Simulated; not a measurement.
# Cs3Sb: the cost of one run

Method: DFT PBE, scalar-relativistic, plane waves, PAW, unless a step names another level.

1 further run of the same task is left out (set aside as unsound or not needed).

## Step 1: The structure to begin with

The structure is trigonal, space group P-3m1 (No. 164). The conventional cell has a = 6.801 Å, b = 6.801 Å, c = 7.629 Å, α = 90.00°, β = 90.00°, γ = 120.00°. Cs (site symmetry 3m) has 3 Sb at 3.98 Å and 3 Cs at 4.15 Å as nearest neighbours. Around Cs (site symmetry -3m) lie 2 Sb at 3.81 Å. Around Sb (site symmetry -3m) lie 8 Cs at 3.81 to 3.98 Å.

Coordinates:

```
Cs Sb
1.0
     6.80083    0.00000    0.00000
    -3.40042    5.88969    0.00000
     0.00000    0.00000    7.62884
Cs Sb
3 1
Direct
  0.66667 0.33333 0.58819
  0.00000 0.00000 0.00000
  0.33333 0.66667 0.41181
  0.00000 0.00000 0.50000
```

The cell was relaxed beforehand at this level, from a generated guess; it is a trial structure. At a tolerance of 0.05 Å it has space group P-3m1 (No. 164); it has 76.39 Å³/atom, an uncorrected energy of -0.31 eV/atom over the elements.

## Step 2: Bands, states and charges

input.yaml reads:

```yaml
crystal:
  lattice:
    - [6.8008309926, 0.0, 0.0]
    - [-3.4004154963, 5.8896924064, 0.0]
    - [0.0, 0.0, 7.6288363]
  atoms:
    - { symbol: Cs, position: [0.6666666667, 0.3333333333, 0.588191] }
    - { symbol: Cs, position: [0.0, 0.0, 0.0] }
    - { symbol: Cs, position: [0.3333333333, 0.6666666667, 0.411809] }
    - { symbol: Sb, position: [0.0, 0.0, 0.5] }
basis:
  ecutwfc: 420
kpoints:
  mp_grid: { grid: [12, 12, 6] }
  band_path:
    path:
      - [[0.0, 0.0, 0.0], [0.5, 0.0, 0.0], [0.33333333, 0.33333333, 0.0], [0.0, 0.0, 0.0], [0.0, 0.0, 0.5], [0.5, 0.0, 0.5], [0.33333333, 0.33333333, 0.5], [0.0, 0.0, 0.5]]
      - [[0.5, 0.0, 0.5], [0.5, 0.0, 0.0]]
      - [[0.33333333, 0.33333333, 0.5], [0.33333333, 0.33333333, 0.0]]
    npoints: 14
hamiltonian:
  xc: pbe
scf:
  occupations: { method: gaussian, width: 0.1 }
  n_extra_bands: 10
output:
  forces: true
  stress: true
  eigenvalues: true
  populations: true
  dos: { projected: true, de: 0.02, nscf_kmesh: { grid: [15, 15, 8] } }
  bader: true
  write_density: true
  write_potential: true
  elf: true
  volumetric_format: npy
```

Started as:

```
$ dft run input.yaml --threads 1 --pin off --max-ram 3072MiB --backend cpu --events-out ev --progress --plain --runs-dir out
```

Q: Estimate wall time and peak memory on 1 thread of Arm Neoverse V2, shared host.

About 3 min, with a peak of 1.4 GiB.
